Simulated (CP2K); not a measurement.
**BSiCl2F3 (SMILES F[Si](F)(F)B(Cl)Cl) at GFN2-xTB**

What is the vertical ionisation energy of BSiCl2F3 at GFN2-xTB? 

Program for the calculation: CP2K 2026.2.

2 further runs of the same task are left out: 2 set aside as unsound or not needed.

**1. The system as given**

BSiCl2F3 has 7 atoms, charge 0, and is taken as a singlet. SMILES: `F[Si](F)(F)B(Cl)Cl`. Geometry: relaxed at PBE0-D4/def2-TZVP.

Bond lengths: F1–Si2 1.577 Å, Si2–F3 1.578 Å, Si2–F4 1.578 Å, Si2–B5 2.010 Å, B5–Cl6 1.732 Å, B5–Cl7 1.734 Å. Angles: F1–Si2–F3 107.5°, F1–Si2–F4 107.5°, F1–Si2–B5 112.4°, F3–Si2–F4 107.6°, F3–Si2–B5 110.8°, F4–Si2–B5 110.8°, Si2–B5–Cl6 120.9°, Si2–B5–Cl7 118.7°, Cl6–B5–Cl7 120.3°.

**2. Energy and forces at GFN2-xTB**

calc.inp reads:

```
&FORCE_EVAL
   METHOD QUICKSTEP
   &DFT
      CHARGE 0
      MULTIPLICITY 1
      &QS
         METHOD XTB
         EPS_DEFAULT 1.0E-10
         &XTB
            GFN_TYPE TBLITE
            &TBLITE
               METHOD GFN2
            &END
            CHECK_ATOMIC_CHARGES F
         &END
      &END
      &POISSON
         PERIODIC NONE
         POISSON_SOLVER ANALYTIC
      &END
      &SCF
         SCF_GUESS ATOMIC
         EPS_SCF 1.0E-07
         MAX_SCF 150
         ADDED_MOS 2
         &DIAGONALIZATION
            ALGORITHM STANDARD
         &END
         &MIXING
            METHOD DIRECT_P_MIXING
            ALPHA 0.4
         &END
      &END
      &PRINT
         &MOMENTS
            PERIODIC F
            REFERENCE COM
            MAX_MOMENT 1
         &END
         &MO ON
            ENERGIES T
            OCCUPATION_NUMBERS T
            NDIGITS 6
            &EACH
               QS_SCF 0
            &END
            ADD_LAST NUMERIC
         &END
         &HIRSHFELD OFF
         &END
      &END
   &END
   &SUBSYS
      &CELL
         ABC [angstrom] 14.6 16.1 15.7
         PERIODIC NONE
      &END
      &COORD
         F     -0.114000    -1.091400     1.756700
         Si     0.185100    -0.818500     0.232700
         F     -0.671100    -1.842800    -0.609200
         F      1.708200    -1.148400    -0.017900
         B     -0.232900     1.072700    -0.304800
         Cl    -0.847000     2.210600     0.847700
         Cl     0.033000     1.550000    -1.950900
      &END
      &TOPOLOGY
         &CENTER_COORDINATES
         &END
      &END
   &END
   &PRINT
      &FORCES ON
      &END
   &END
&END

&GLOBAL
   PROJECT_NAME calc
   RUN_TYPE ENERGY_FORCE
   PRINT_LEVEL MEDIUM
&END
```

Started as:

```bash
$ OMP_NUM_THREADS=1 cp2k.psmp calc.inp > calc.out
```

The program printed:

```text
CP2K| version string:                                       CP2K version 2026.2
[...]
 GLOBAL| Method name                                                        CP2K
[...]
 GLOBAL| Run type                                                   ENERGY_FORCE
[...]
                             - Atoms:                                          7
[...]
                             - Spherical basis functions:                     43
[...]
 Number of electrons:                                                         42
[...]
  *** SCF run converged in    23 steps ***
[...]
  Fermi energy:                                                -0.34627106425076
[...]
 TB_DIPOLE| Moment [Debye]         -0.12872261       0.48875250      -0.05994353
 TB_DIPOLE| Derivative [a.u.]       0.00000000       0.00000000       0.00000000
[...]
 ENERGY| Total FORCE_EVAL ( QS ) energy [hartree]            -26.493752117016591
 FORCES| Atomic forces [hartree/bohr]
 FORCES|   Atom     x               y               z               |f|
 FORCES|      1  4.14817633E-04 -7.25467611E-03  6.84857016E-03   9.98525474E-03
 FORCES|      2 -7.31562752E-03  3.27492820E-02 -8.73159716E-03   3.46738326E-02
 FORCES|      3 -1.19570730E-03 -1.00656451E-02 -1.07068828E-03   1.01928063E-02
 FORCES|      4  6.40247766E-03 -7.81462847E-03  8.49028066E-04   1.01380958E-02
 FORCES|      5  1.53816426E-03 -6.84650998E-03  1.83942612E-03   7.25424956E-03
 FORCES|      6  2.79849324E-03 -2.57044094E-03 -8.34871994E-03   9.17277797E-03
 FORCES|      7 -2.64261797E-03  1.80261855E-03  8.61398103E-03   9.18877209E-03
 FORCES| Sum     1.70870262E-16  2.25080371E-16  1.12757026E-16
 FORCES| Total atomic force                                       3.04256416E-16
[...]
```

Wall time 0.52 s (1 thread of Arm Neoverse N1, shared host); peak memory 0.14 GiB.

**3. The doublet cation at the same level**

qs.inp reads:

```
&FORCE_EVAL
 METHOD QS
 &DFT
  CHARGE 1
  MULTIPLICITY 2
  LSD T
  &QS
   METHOD XTB
   EPS_DEFAULT 1.0E-10
   &XTB
    GFN_TYPE TBLITE
    &TBLITE
     METHOD GFN2
    &END
    CHECK_ATOMIC_CHARGES F
   &END
  &END
  &POISSON
   PERIODIC NONE
   POISSON_SOLVER ANALYTIC
  &END
  &SCF
   SCF_GUESS ATOMIC
   EPS_SCF 1.0E-07
   MAX_SCF 150
   ADDED_MOS 4
   &DIAGONALIZATION
    ALGORITHM STANDARD
   &END
   &MIXING
    METHOD DIRECT_P_MIXING
    ALPHA 0.4
   &END
   &SMEAR ON
    METHOD FERMI_DIRAC
    ELECTRONIC_TEMPERATURE [K] 300
   &END
  &END
  &PRINT
   &MOMENTS
    PERIODIC F
    REFERENCE COM
    MAX_MOMENT 1
   &END
   &MO ON
    ENERGIES T
    OCCUPATION_NUMBERS T
    NDIGITS 6
    &EACH
     QS_SCF 0
    &END
    ADD_LAST NUMERIC
   &END
   &HIRSHFELD OFF
   &END
  &END
 &END
 &SUBSYS
  &CELL
   ABC [angstrom] 14.6 16.1 15.7
   PERIODIC NONE
  &END
  &COORD
   F     -0.114000    -1.091400     1.756700
   Si     0.185100    -0.818500     0.232700
   F     -0.671100    -1.842800    -0.609200
   F      1.708200    -1.148400    -0.017900
   B     -0.232900     1.072700    -0.304800
   Cl    -0.847000     2.210600     0.847700
   Cl     0.033000     1.550000    -1.950900
  &END
  &TOPOLOGY
   &CENTER_COORDINATES
   &END
  &END
 &END
 &PRINT
  &FORCES ON
  &END
 &END
&END

&GLOBAL
 PROJECT qs
 RUN_TYPE ENERGY_FORCE
 PRINT_LEVEL MEDIUM
&END
```

Started as:

```bash
$ OMP_NUM_THREADS=1 cp2k.psmp -i qs.inp > qs.out 2>&1
```

The program printed:

```text
CP2K| version string:                                       CP2K version 2026.2
[...]
 GLOBAL| Method name                                                        CP2K
[...]
 GLOBAL| Run type                                                   ENERGY_FORCE
[...]
                             - Atoms:                                          7
[...]
                             - Spherical basis functions:                     43
[...]
 Number of electrons:                                                         21
[...]
  *** SCF run converged in    26 steps ***
[...]
  Fermi energy:                                                -0.64304777877829
[...]
 TB_DIPOLE| Moment [Debye]         -0.66928027       2.95965300      -0.78418142
 TB_DIPOLE| Derivative [a.u.]       0.00000000       0.00000000       0.00000000
[...]
 ENERGY| Total FORCE_EVAL ( QS ) energy [hartree]            -25.958539946750030
 FORCES| Atomic forces [hartree/bohr]
 FORCES|   Atom     x               y               z               |f|
 FORCES|      1  3.71122125E-04  3.79319591E-03 -5.94371907E-03   7.06072682E-03
 FORCES|      2  4.60181294E-03 -2.00928755E-02  5.35311710E-03   2.12968587E-02
 FORCES|      3  2.92163628E-03  6.51381834E-03  2.34769196E-03   7.51514773E-03
 FORCES|      4 -6.58196953E-03  3.77637318E-03  1.90607746E-05   7.58839118E-03
 FORCES|      5 -8.59602522E-03  3.95697463E-02 -1.18295849E-02   4.21852528E-02
 FORCES|      6  7.70337034E-03 -1.99498105E-02 -7.74760842E-03   2.27455993E-02
 FORCES|      7 -4.19946929E-04 -1.36104478E-02  1.78010425E-02   2.24120004E-02
 FORCES| Sum     8.42967189E-17  1.26634814E-16 -9.71445147E-17
 FORCES| Total atomic force                                       1.80497561E-16
[...]
```

It took 0.61 s on 1 thread of Arm Neoverse N1, shared host; peak memory 0.14 GiB.

**4. What came out**

Level: GFN2-xTB.

```
                                                   quantity         value
                             singlet BSiCl2F3: total energy  -26.49375 Eh
singlet BSiCl2F3: dipole moment (from atomic charges alone)        0.51 D
                              singlet BSiCl2F3: HOMO energy     -11.78 eV
                              singlet BSiCl2F3: LUMO energy      -8.54 eV
                            singlet BSiCl2F3: HOMO–LUMO gap       3.23 eV
                 singlet BSiCl2F3: largest force on an atom    1.783 eV/Å
                               doublet cation: total energy  -25.95854 Eh
         doublet cation: HOMO energy (highest over α and β)     -17.59 eV
          doublet cation: LUMO energy (lowest over α and β)     -17.41 eV
                   doublet cation: largest force on an atom    2.169 eV/Å
         vertical ionisation energy (to the doublet cation)     14.564 eV
```

**Reading.** Removing an electron at fixed nuclei costs 14.56 eV (336 kcal/mol). The largest force (singlet BSiCl2F3) is 1.78 eV/Å: the shape isn't a stationary point for this species at this level. No empirical shift is applied, and without it xTB methods put this difference several eV too high. The dipole (singlet BSiCl2F3) comes from point charges on the atoms alone, without atomic dipoles, so it is partial.
